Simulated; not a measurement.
# Ga2GeSe3: from a guess to a relaxed structure

The task: take a trial cell of Ga2GeSe3 to zero force and stress.

Program: an electronic-structure code. Level of theory: DFT PBE, scalar-relativistic, plane waves, PAW. These are calculated values, not measurements.

### 1 The system as given

The structure is tetragonal, space group P4mm (No. 99). The conventional cell has a = 4.263 Å, b = 4.263 Å, c = 7.560 Å, α = 90.00°, β = 90.00°, γ = 90.00°. Ga (site symmetry 2mm) is surrounded by 2 Ge at 2.86 Å and 4 Ga at 3.01 Å. Ge (site symmetry 4mm) is surrounded by 4 Ga at 2.86 Å and 4 Se at 2.97 Å. Se (site symmetry 2mm) has 6 Se at 2.31 to 3.01 Å and 2 Ge at 2.97 Å as nearest neighbours. Se (site symmetry 4mm) has 4 Se at 2.31 Å as nearest neighbours.

Structure file:

```xyz
6
Lattice="4.2632 0.0000 0.0000 0.0000 4.2632 0.0000 0.0000 0.0000 7.5603" Properties=species:S:1:pos:R:3 pbc="T T T"
Ga    2.1316    0.0000    7.4891
Ga    0.0000    2.1316    7.4891
Ge    2.1316    2.1316    5.5866
Se    2.1316    0.0000    3.5254
Se    0.0000    2.1316    3.5254
Se    0.0000    0.0000    2.6298
```

A structure generator made this guess: random cell by space group and Wyckoff sites (P4mm, No. 99). Lengths come from tabulated atomic sizes and are only a guess.

### 2 A first look at the guess

input.yaml

```yaml
crystal:
  lattice:
    - [4.26323734, 0.0, 0.0]
    - [0.0, 4.26323734, 0.0]
    - [0.0, 0.0, 7.56031768]
  atoms:
    - { symbol: Ga, position: [0.5, 0.0, 0.99058557] }
    - { symbol: Ga, position: [0.0, 0.5, 0.99058557] }
    - { symbol: Ge, position: [0.5, 0.5, 0.73894108] }
    - { symbol: Se, position: [0.5, 0.0, 0.46630495] }
    - { symbol: Se, position: [0.0, 0.5, 0.46630495] }
    - { symbol: Se, position: [0.0, 0.0, 0.34784158] }
basis:
  ecutwfc: 420
kpoints:
  mp_grid: { grid: [4, 4, 2] }
hamiltonian:
  xc: pbe
scf:
  occupations: { method: gaussian, width: 0.1 }
  lower_state_search: "off"
output:
  forces: true
  stress: true
  eigenvalues: true
```

The run is started by

```console
dft run input.yaml --threads 1 --pin off --max-ram 2560MiB --backend cpu --events-out ev --progress --plain --runs-dir out
```

Log, cut to the lines that bear on the results:

```text
[...]
SCF converged after 9 iterations
Free energy (F): -28264.319691 eV
[...]
E sigma→0 (E₀):  -28264.305460 eV
Entropy (-TS):   -0.028462 eV (-4.744 meV/atom)
Fermi energy:    8.920593 eV
[...]
--- Forces (eV/Å), atoms counted from 1 ---
  atom   1  Ga    -0.00000000     0.00000000    -0.28210557
  atom   2  Ga    -0.00000000     0.00000000    -0.28210557
  atom   3  Ge     0.00000000     0.00000000     0.29440175
  atom   4  Se     0.00000000     0.00000000     1.68857651
  atom   5  Se     0.00000000    -0.00000000     1.68857651
  atom   6  Se    -0.00000000     0.00000000    -3.10729462
[...]
--- Stress (GPa, compression-positive) ---
       17.974887       0.000000       0.000000
        0.000000      17.974887       0.000000
        0.000000       0.000000       0.069456
  P = ⅓ Tr σ = 12.0064 GPa (120.064 kbar)
--- Band table (eV; the first three rows and the last of 12) ---
[...]
```

It took 15 s on 1 thread of Intel Xeon at 2.50GHz (Skylake/Cascade Lake), shared host; peak memory 0.42 GiB.

From the probe: pressure 12.0 GPa, largest force 3.11 eV/Å, gap on this mesh none (metal). A guess like this is first relaxed loosely on the coarse mesh.

### 3 Coarse relaxation

Changes to input.yaml since step 2:

```diff
@@ -25 +25,6 @@
   eigenvalues: true
+relax:
+  adjacent_minimum: "off"
+  f_tol: 0.04
+  max_steps: 70
+  cell: { stress_tol: 0.4 }
```

The run is started by

```console
dft run input.yaml --threads 1 --pin off --max-ram 2560MiB --backend cpu --events-out ev --progress --plain --runs-dir out
```

Log:

```text
Warning: RAYON_NUM_THREADS=1 ignored (pool sized by the plan → 1); use --threads N
Engine: dft, x86_64-unknown-linux-gnu
Pseudopotentials: kind: paw
Pseudopotential: Ga, paw, valence charge 13, recommended cutoff 420 eV (normal), Ga.paw
Pseudopotential: Ge, paw, valence charge 14, recommended cutoff 420 eV (normal), Ge.paw
Pseudopotential: Se, paw, valence charge 16, recommended cutoff 420 eV (normal), Se.paw
Functional definition: PBE
  parameter kappa = 0.804
  parameter beta = 0.06672455060314922
  exchange = pbe_x(kappa = kappa, mu = beta*pi^2/3)
  correlation = pbe_c(beta = beta)
Crystal: 6 atoms, lattice volume = 137.410 Å³
Basis set: ecut = 420 eV, 2649 PW (Γ), exchange–correlation on 60×60×108 points (8 copies of the dense FFT grid, shifted against one another)
Bands: 53, of which v1, the nominal top of the filled ones, is band 44 counted from 1 (43 counted from 0)
Symmetry: 8 space group operations
Space group: P4mm (ITA 99), of the structure as read, at distance tolerance 5.2e-5 Å
k-points: 12 of 32
Non-local potential: Ga, projectors of the file, l = 0: 2, l = 1: 2, l = 2: 3, l = 3: 1
Non-local potential: Ge, projectors of the file, l = 0: 2, l = 1: 2, l = 2: 3, l = 3: 1
Non-local potential: Se, projectors of the file, l = 0: 2, l = 1: 2, l = 2: 3, l = 3: 1
PAW form: soft (Blöchl's): semilocal exchange-correlation on the pseudo side does not see the compensation charge
PAW one-centre angular grid: Ga, 590 points (default); XC on 64 Gauss nodes
PAW one-centre angular grid: Ge, 590 points (default); XC on 64 Gauss nodes
PAW one-centre angular grid: Se, 590 points (default); XC on 64 Gauss nodes
Initial density: superposition of atomic densities (neutral atoms: chi_scale 0, normalization atom), corrected by the library's trained network
Initial wavefunctions: pseudopotential atomic-orbital guess
Functional: x = pbe(κ = 0.804, μ = 0.2195149727645171), c = pbe(β = 0.06672455060314922)
SCF iter   1: F=—  HF=-28264.330116 eV  |F-HF|=—  |Δ(HF+E_count)|=         —  Δρ=4.58e-3  dr2=5.08e-2  ethr=1.77e-3  ⟨swp⟩=6.8  Hψ=2440  notcnv=0
preconditioner: auto → LDOS  [metal: Δε(μ)=0.061 eV  Ē_g=15.459 eV  σ=0.100 eV  W_gap=0.33  n_scr=38 (ndim 8)  ℏωp=24.1 eV  f_vac=0.061  D(μ)=4.34/eV (n_scr^D=36)  β→1.0]
SCF iter   2: F=—  HF=-28264.319853 eV  |F-HF|=—  |Δ(HF+E_count)|=   1.03e-2  Δρ=1.38e-3  dr2=4.92e-3  ethr=5.77e-5  ⟨swp⟩=2.0  Hψ=915  notcnv=0  defer=26
SCF iter   3: F=—  HF=-28264.320118 eV  |F-HF|=—  |Δ(HF+E_count)|=   2.65e-4  Δρ=7.10e-4  dr2=1.02e-3  ethr=5.60e-6  ⟨swp⟩=2.0  Hψ=1095  notcnv=0  defer=26
SCF iter   4: F=—  HF=-28264.319761 eV  |F-HF|=—  |Δ(HF+E_count)|=   3.57e-4  Δρ=2.54e-4  dr2=2.05e-4  ethr=1.16e-6  ⟨swp⟩=2.0  Hψ=1072  notcnv=0  defer=26
SCF iter   5: F=—  HF=-28264.319729 eV  |F-HF|=—  |Δ(HF+E_count)|=   3.20e-5  Δρ=1.28e-4  dr2=2.17e-5  ethr=2.33e-7  ⟨swp⟩=2.0  Hψ=877  notcnv=0  defer=26
SCF iter   6: F=—  HF=-28264.319691 eV  |F-HF|=—  |Δ(HF+E_count)|=   3.80e-5  Δρ=3.41e-5  dr2=6.13e-6  ethr=2.47e-8  ⟨swp⟩=2.0  Hψ=948  notcnv=0  defer=26
SCF iter   7: F=—  HF=-28264.319691 eV  |F-HF|=—  |Δ(HF+E_count)|=   1.09e-7  Δρ=1.62e-5  dr2=1.56e-6  ethr=6.96e-9  ⟨swp⟩=2.0  Hψ=947  notcnv=0  defer=26
SCF iter   8: F=—  HF=-28264.319691 eV  |F-HF|=—  |Δ(HF+E_count)|=   9.55e-8  Δρ=5.19e-6  dr2=1.50e-7  ethr=1.78e-9  ⟨swp⟩=2.0  Hψ=941  notcnv=0  defer=26
SCF iter   9: F=-28264.319691 eV  HF=-28264.319691 eV  |F-HF|=8.91e-10  |Δ(HF+E_count)|=   3.07e-9  Δρ=1.81e-6  dr2=4.57e-9  ethr=1.14e-10  ⟨swp⟩=8.2  Hψ=2632  notcnv=0
SCF 1 converged in 9 iterations: F = -28264.319691 eV  dr2 = 4.57e-9
relax step   1: F+E_penalty+E_count = -28264.31969135 eV  Δ(F+E_penalty+E_count) = +0.000e0 eV  max|allowed force component| = 3.107e0 eV/Å  Δτ_max = 0.0000 Å  P = +12.006 GPa  Ω = 137.410 Å³  (9 SCF iters, dr2 threshold 1.00e-7 eV, accepted)
[... from here on, the SCF cycles and remarks between the steps are left out ...]
relax step   2: F+E_penalty+E_count = -28265.66489528 eV  Δ(F+E_penalty+E_count) = -1.345e0 eV  max|allowed force component| = 1.068e0 eV/Å  Δτ_max = 0.0579 Å  P = +4.090 GPa  Ω = 148.656 Å³  energy of the carried Pulay correction = -1.562e-3 eV  (9 SCF iters, dr2 threshold 6.00e-7 eV, accepted)
relax step   3: F+E_penalty+E_count = -28266.21461462 eV  Δ(F+E_penalty+E_count) = -5.497e-1 eV  max|allowed force component| = 6.450e-1 eV/Å  Δτ_max = 0.0347 Å  P = +1.608 GPa  Ω = 151.426 Å³  energy of the carried Pulay correction = -1.928e-3 eV  (7 SCF iters, dr2 threshold 6.00e-7 eV, accepted)
relax step   4: F+E_penalty+E_count = -28266.47993653 eV  Δ(F+E_penalty+E_count) = -2.653e-1 eV  max|allowed force component| = 2.907e-1 eV/Å  Δτ_max = 0.0801 Å  P = +0.667 GPa  Ω = 150.193 Å³  energy of the carried Pulay correction = -1.766e-3 eV  (7 SCF iters, dr2 threshold 6.00e-7 eV, accepted)
relax step   5: F+E_penalty+E_count = -28266.55584358 eV  Δ(F+E_penalty+E_count) = -7.591e-2 eV  max|allowed force component| = 1.282e-1 eV/Å  Δτ_max = 0.0150 Å  P = +0.537 GPa  Ω = 149.740 Å³  energy of the carried Pulay correction = -1.706e-3 eV  (8 SCF iters, dr2 threshold 6.00e-7 eV, accepted)
relax step   6: F+E_penalty+E_count = -28266.55762443 eV  Δ(F+E_penalty+E_count) = -1.781e-3 eV  max|allowed force component| = 1.033e-1 eV/Å  Δτ_max = 0.0627 Å  P = -0.850 GPa  Ω = 152.791 Å³  energy of the carried Pulay correction = -2.106e-3 eV  (6 SCF iters, dr2 threshold 6.00e-7 eV, accepted)
relax step   7: F+E_penalty+E_count = -28266.56630231 eV  Δ(F+E_penalty+E_count) = -8.678e-3 eV  max|allowed force component| = 6.457e-2 eV/Å  Δτ_max = 0.0098 Å  P = -0.231 GPa  Ω = 150.797 Å³  energy of the carried Pulay correction = -1.846e-3 eV  (7 SCF iters, dr2 threshold 6.00e-7 eV, accepted)
relax step   8: F+E_penalty+E_count = -28266.56888159 eV  Δ(F+E_penalty+E_count) = -2.579e-3 eV  max|allowed force component| = 7.250e-2 eV/Å  Δτ_max = 0.0273 Å  P = -0.122 GPa  Ω = 149.872 Å³  energy of the carried Pulay correction = -1.724e-3 eV  (6 SCF iters, dr2 threshold 2.61e-7 eV, accepted)
relax step   9: F+E_penalty+E_count = -28266.57951481 eV  Δ(F+E_penalty+E_count) = -1.063e-2 eV  max|allowed force component| = 1.966e-1 eV/Å  Δτ_max = 0.0493 Å  P = +0.129 GPa  Ω = 147.852 Å³  energy of the carried Pulay correction = -1.454e-3 eV  (7 SCF iters, dr2 threshold 3.29e-7 eV, accepted)
relax step  10: F+E_penalty+E_count = -28266.67687099 eV  Δ(F+E_penalty+E_count) = -9.736e-2 eV  max|allowed force component| = 4.912e-1 eV/Å  Δτ_max = 0.1797 Å  P = +1.038 GPa  Ω = 143.229 Å³  energy of the carried Pulay correction = -8.238e-4 eV  (8 SCF iters, dr2 threshold 6.00e-7 eV, accepted)
relax step  11: F+E_penalty+E_count = -28266.97118091 eV  Δ(F+E_penalty+E_count) = -2.943e-1 eV  max|allowed force component| = 1.059e0 eV/Å  Δτ_max = 0.1974 Å  P = +2.452 GPa  Ω = 140.789 Å³  energy of the carried Pulay correction = -4.825e-4 eV  (8 SCF iters, dr2 threshold 6.00e-7 eV, accepted)
relax step  12: F+E_penalty+E_count = -28267.27208518 eV  Δ(F+E_penalty+E_count) = -3.009e-1 eV  max|allowed force component| = 3.835e-1 eV/Å  Δτ_max = 0.1947 Å  P = +2.535 GPa  Ω = 142.101 Å³  energy of the carried Pulay correction = -6.668e-4 eV  (8 SCF iters, dr2 threshold 6.00e-7 eV, accepted)
relax step  13: F+E_penalty+E_count = -28267.42773229 eV  Δ(F+E_penalty+E_count) = -1.556e-1 eV  max|allowed force component| = 4.773e-1 eV/Å  Δτ_max = 0.1912 Å  P = -2.158 GPa  Ω = 158.677 Å³  energy of the carried Pulay correction = -2.854e-3 eV  (7 SCF iters, dr2 threshold 6.00e-7 eV, accepted)
relax step  14: F+E_penalty+E_count = -28267.53366842 eV  Δ(F+E_penalty+E_count) = -1.059e-1 eV  max|allowed force component| = 2.212e-1 eV/Å  Δτ_max = 0.1839 Å  P = -0.577 GPa  Ω = 153.025 Å³  energy of the carried Pulay correction = -2.136e-3 eV  (7 SCF iters, dr2 threshold 6.00e-7 eV, accepted)
relax step  15: F+E_penalty+E_count = -28267.55865930 eV  Δ(F+E_penalty+E_count) = -2.499e-2 eV  max|allowed force component| = 4.042e-1 eV/Å  Δτ_max = 0.0923 Å  P = +0.096 GPa  Ω = 149.668 Å³  energy of the carried Pulay correction = -1.696e-3 eV  (7 SCF iters, dr2 threshold 6.00e-7 eV, accepted)
relax step  16: F+E_penalty+E_count = -28267.71272544 eV  Δ(F+E_penalty+E_count) = -1.541e-1 eV  max|allowed force component| = 4.520e-1 eV/Å  Δτ_max = 0.1952 Å  P = +1.219 GPa  Ω = 146.359 Å³  energy of the carried Pulay correction = -1.253e-3 eV  (7 SCF iters, dr2 threshold 6.00e-7 eV, accepted)
relax step  17: F+E_penalty+E_count = -28267.77235000 eV  Δ(F+E_penalty+E_count) = -5.962e-2 eV  max|allowed force component| = 2.910e-1 eV/Å  Δτ_max = 0.1978 Å  P = +2.114 GPa  Ω = 146.182 Å³  energy of the carried Pulay correction = -1.229e-3 eV  (7 SCF iters, dr2 threshold 6.00e-7 eV, accepted)
relax step  18: F+E_penalty+E_count = -28267.45624823 eV  Δ(F+E_penalty+E_count) = +3.161e-1 eV  max|allowed force component| = 9.327e-1 eV/Å  Δτ_max = 0.1954 Å  P = -3.436 GPa  Ω = 167.085 Å³  energy of the carried Pulay correction = -3.874e-3 eV  (8 SCF iters, dr2 threshold 6.00e-7 eV, rejected (line search))
relax step  19: F+E_penalty+E_count = -28267.81745034 eV  Δ(F+E_penalty+E_count) = -4.510e-2 eV  max|allowed force component| = 1.261e-1 eV/Å  Δτ_max = 0.0196 Å  P = +0.010 GPa  Ω = 152.674 Å³  energy of the carried Pulay correction = -2.091e-3 eV  (9 SCF iters, accepted)
relax step  20: F+E_penalty+E_count = -28267.82315949 eV  Δ(F+E_penalty+E_count) = -5.709e-3 eV  max|allowed force component| = 1.112e-1 eV/Å  Δτ_max = 0.0261 Å  P = -0.112 GPa  Ω = 154.682 Å³  energy of the carried Pulay correction = -2.350e-3 eV  (6 SCF iters, dr2 threshold 6.00e-7 eV, accepted)
relax step  21: F+E_penalty+E_count = -28267.82581408 eV  Δ(F+E_penalty+E_count) = -2.655e-3 eV  max|allowed force component| = 1.191e-1 eV/Å  Δτ_max = 0.0645 Å  P = -0.186 GPa  Ω = 158.067 Å³  energy of the carried Pulay correction = -2.778e-3 eV  (7 SCF iters, dr2 threshold 6.00e-7 eV, accepted)
relax step  22: F+E_penalty+E_count = -28267.82956536 eV  Δ(F+E_penalty+E_count) = -3.751e-3 eV  max|allowed force component| = 4.887e-3 eV/Å  Δτ_max = 0.0329 Å  P = +0.051 GPa  Ω = 157.595 Å³  energy of the carried Pulay correction = -2.719e-3 eV  (6 SCF iters, dr2 threshold 6.00e-7 eV, accepted)
relax step  23: F+E_penalty+E_count = -28267.90531383 eV  Δ(F+E_penalty+E_count) = -7.575e-2 eV  max|allowed force component| = 3.091e-3 eV/Å  Δτ_max = 0.0000 Å  P = +0.906 GPa  Ω = 157.595 Å³  stress off target by 1.28e0 GPa  SCF on the basis re-selected at this cell (its energy is not comparable with the rows above)  (8 SCF iters)
relax step  24: F+E_penalty+E_count = -28267.91726897 eV  Δ(F+E_penalty+E_count) = -1.196e-2 eV  max|allowed force component| = 5.855e-2 eV/Å  Δτ_max = 0.0224 Å  P = +0.304 GPa  Ω = 159.480 Å³  energy of the carried Pulay correction = -2.690e-4 eV  (6 SCF iters, dr2 threshold 6.00e-7 eV, accepted)
relax step  25: F+E_penalty+E_count = -28267.91827473 eV  Δ(F+E_penalty+E_count) = -1.006e-3 eV  max|allowed force component| = 1.089e-2 eV/Å  Δτ_max = 0.0061 Å  P = -0.003 GPa  Ω = 160.494 Å³  energy of the carried Pulay correction = -4.212e-4 eV  (5 SCF iters, dr2 threshold 2.14e-7 eV, accepted)
relax step  26: F+E_penalty+E_count = -28267.91864739 eV  Δ(F+E_penalty+E_count) = -3.727e-4 eV  max|allowed force component| = 1.084e-2 eV/Å  Δτ_max = 0.0000 Å  P = -0.007 GPa  Ω = 160.494 Å³  stress off target by 2.09e-2 GPa  SCF on the basis re-selected at this cell (its energy is not comparable with the rows above)  (6 SCF iters)
basis re-selected at this cell: Δ(F+E_penalty+E_count) = -3.727e-4 eV, ΔP = -0.004 GPa vs the last step (what re-selecting the basis moved, of the pressure what is left beyond the Pulay correction that the steps carried, after the strain that the cell walked since its last selection, with what the two solves' SCF thresholds leave and, on support functions, any second-order correction that the steps lacked; it is no measure of the basis error at this ecutwfc). This SCF's stress stands 2.09e-2 GPa from its target on what of the cell is left free (relax.cell.stress_tol is 4.00e-1 GPa) and its largest allowed force component is 1.08e-2 eV/Å (relax.f_tol is 4.00e-2 eV/Å): within both
SCF converged after 6 iterations
Free energy (F): -28267.918647 eV
Harris-Foulkes:  -28267.918647 eV  (|F-HF|=4.91e-10)
Internal energy: -28267.906906 eV  (E = F + TS)
E sigma→0 (E₀):  -28267.912777 eV
Entropy (-TS):   -0.011742 eV (-1.957 meV/atom)
Fermi energy:    6.433941 eV
--- Per-component energies (eV) ---
  E_band       = -1566.887981
  E_kinetic    = 690.185658
  E_local      = -15146.983775  (includes V_loc(G=0)·N_el)
  E_nonlocal   = -522.667423
  E_hartree    = 7176.007526
  E_xc         = -523.002664
  E_vxc        = -469.954869  (∫ρ·V_xc dr)
  E_paw        = -11726.037855  (= ΣΔE_a)
  E_vpaw       = -469.480805  (= ΣTr[D̂ρ^β])
  E_aug_tail   = -0.001678  (compensation charges beyond the density's cutoff)
  E_ewald      = -8215.406695
  E_smearing   = -0.011742  (= −TS)
  E_closure    = -0.000000  (closes the sum)
  Σ components = -28267.918647   (vs F -28267.918647, Δ=0.00e0)
--- Forces (eV/Å), atoms counted from 1 ---
  atom   1  Ga     0.00000000     0.00000000    -0.00635489
  atom   2  Ga    -0.00000000    -0.00000000    -0.00635489
  atom   3  Ge    -0.00000000    -0.00000000     0.00371582
  atom   4  Se    -0.00000000    -0.00000000     0.00992279
  atom   5  Se     0.00000000     0.00000000     0.00992279
  atom   6  Se     0.00000000     0.00000000    -0.01083968
  max |Σ_I F_I| component: 1.19e-5 eV/Å
--- Stress (GPa, compression-positive) ---
       -0.000574       0.000000       0.000000
        0.000000      -0.000574      -0.000000
        0.000000      -0.000000      -0.020856
  P = ⅓ Tr σ = -0.0073 GPa (-0.073 kbar)
--- Band table (eV; the first three rows and the last of 12) ---
  k-point 0: bands = ["-41.6161", "-41.6146", "-41.4817", "-41.4817", "-41.4368", "-41.1417", "-41.1409", "-41.1359", "-41.1359", "-41.0279", "-41.0258", "-40.9915", "-40.9915", "-40.9674", "-40.9668", "-18.3815", "-18.3552", "-18.3411", "-18.3411", "-18.3313", "-8.7870", "-8.7122", "-8.6577", "-8.6505", "-8.6120", "-8.6120", "-8.5933", "-8.5672", "-8.5562", "-8.5562", "-7.5062", "-6.3615", "-5.6624", "-0.8529", "1.4032", "1.4032", "1.5135", "2.0575", "2.8851", "2.8851", "3.8568", "4.8215", "5.2605", "5.8310", "5.8310", "8.1029", "8.2814", "8.2814", "11.2856", "11.3460", "11.3460", "11.7813", "12.8138"]
[... 3 lines left out ...]
--- Relaxed structure (24 steps of the walk, 23 accepted, 2 SCFs on fresh bases) ---
  F+E_penalty+E_count = -28267.91864739 eV   max|allowed force component| = 1.084e-2 eV/Å   (the final SCF, on the basis selected at the relaxed cell)
  cell:  # Å, volume = 160.4937 Å³
    - [5.051573279356171, 3.8050497057673566e-33, -7.360553563725417e-17]
    - [-1.157301952325844e-33, 5.0515732793561705, -1.0521378866257728e-32]
    - [-1.3053020229556417e-16, -1.8658348179261034e-32, 6.28933318886558]
  atoms:
    - { symbol: Ga, position: [0.49999999999999994, 9.475517631754058e-33, 0.9858578642847088] }
    - { symbol: Ga, position: [-1.6289180936398844e-18, 0.49999999999999994, 0.9858578642847088] }
    - { symbol: Ge, position: [0.49999999999999994, 0.49999999999999994, 0.7165413635212877] }
    - { symbol: Se, position: [0.49999999999999994, 1.6601920046100678e-33, 0.5948134778093463] }
    - { symbol: Se, position: [4.4277262321687053e-17, 0.49999999999999994, 0.5948134778093463] }
    - { symbol: Se, position: [-7.757892731318579e-17, 3.3316778323807475e-33, 0.1226796522906009] }
```

It took 7.4 min on 1 thread of Intel Xeon at 2.50GHz (Skylake/Cascade Lake), shared host; peak memory 0.46 GiB.

The steps of the relaxation:

| step | energy from step 1 (eV/cell) | largest force component (eV/Å) | pressure (GPa) | volume (Å³) |
| --- | --- | --- | --- | --- |
| 1 | 0.0000 | 3.1073 | 12.01 | 137.41 |
| 2 | -1.3452 | 1.0678 | 4.09 | 148.66 |
| 3 | -1.8949 | 0.6450 | 1.61 | 151.43 |
| 4 | -2.1602 | 0.2907 | 0.67 | 150.19 |
| 5 | -2.2362 | 0.1282 | 0.54 | 149.74 |
| 6 | -2.2379 | 0.1033 | -0.85 | 152.79 |
| 7 | -2.2466 | 0.0646 | -0.23 | 150.80 |
| 8 | -2.2492 | 0.0725 | -0.12 | 149.87 |
| 9 | -2.2598 | 0.1966 | 0.13 | 147.85 |
| 10 | -2.3572 | 0.4912 | 1.04 | 143.23 |
| 11 | -2.6515 | 1.0590 | 2.45 | 140.79 |
| 12 | -2.9524 | 0.3835 | 2.54 | 142.10 |
| 13 | -3.1080 | 0.4773 | -2.16 | 158.68 |
| 14 | -3.2140 | 0.2212 | -0.58 | 153.03 |
| 15 | -3.2390 | 0.4042 | 0.10 | 149.67 |
| 16 | -3.3930 | 0.4520 | 1.22 | 146.36 |
| 17 | -3.4527 | 0.2910 | 2.11 | 146.18 |
| 18 | -3.1366 | 0.9327 | -3.44 | 167.08 |
| 19 | -3.4978 | 0.1261 | 0.01 | 152.67 |
| 20 | -3.5035 | 0.1112 | -0.11 | 154.68 |
| 21 | -3.5061 | 0.1191 | -0.19 | 158.07 |
| 22 | -3.5099 | 0.0049 | 0.05 | 157.59 |
| 23 | -3.5856 | 0.0031 | 0.91 | 157.59 |
| 24 | -3.5976 | 0.0585 | 0.30 | 159.48 |
| 25 | -3.5986 | 0.0109 | 0.00 | 160.49 |
| 26 | -3.5990 | 0.0108 | -0.01 | 160.49 |

Step 1 is the start. Steps 23, 26 each repeat the geometry before them on a plane-wave basis chosen anew, so the energy can jump there without any move. Step 18 was tried and not accepted.

|  | before | after | change |
| --- | --- | --- | --- |
| a (Å) | 4.263 | 5.052 | +18.5 % |
| b (Å) | 4.263 | 5.052 | +18.5 % |
| c (Å) | 7.560 | 6.289 | -16.8 % |
| volume (Å³/atom) | 22.90 | 26.75 | +16.8 % |
| shortest distance (Å) | 2.312 | 2.459 | +6.4 % |
| space group (0.01 Å) | P4mm | P4mm | same |

The end holds layers, chains or molecules that no bond joins, and this functional has no dispersion term, so the space between them comes out too large.

Forces and stress were held to the start's 8 operations: a distortion of lower symmetry was not tested.

[end of part 1 of 3]
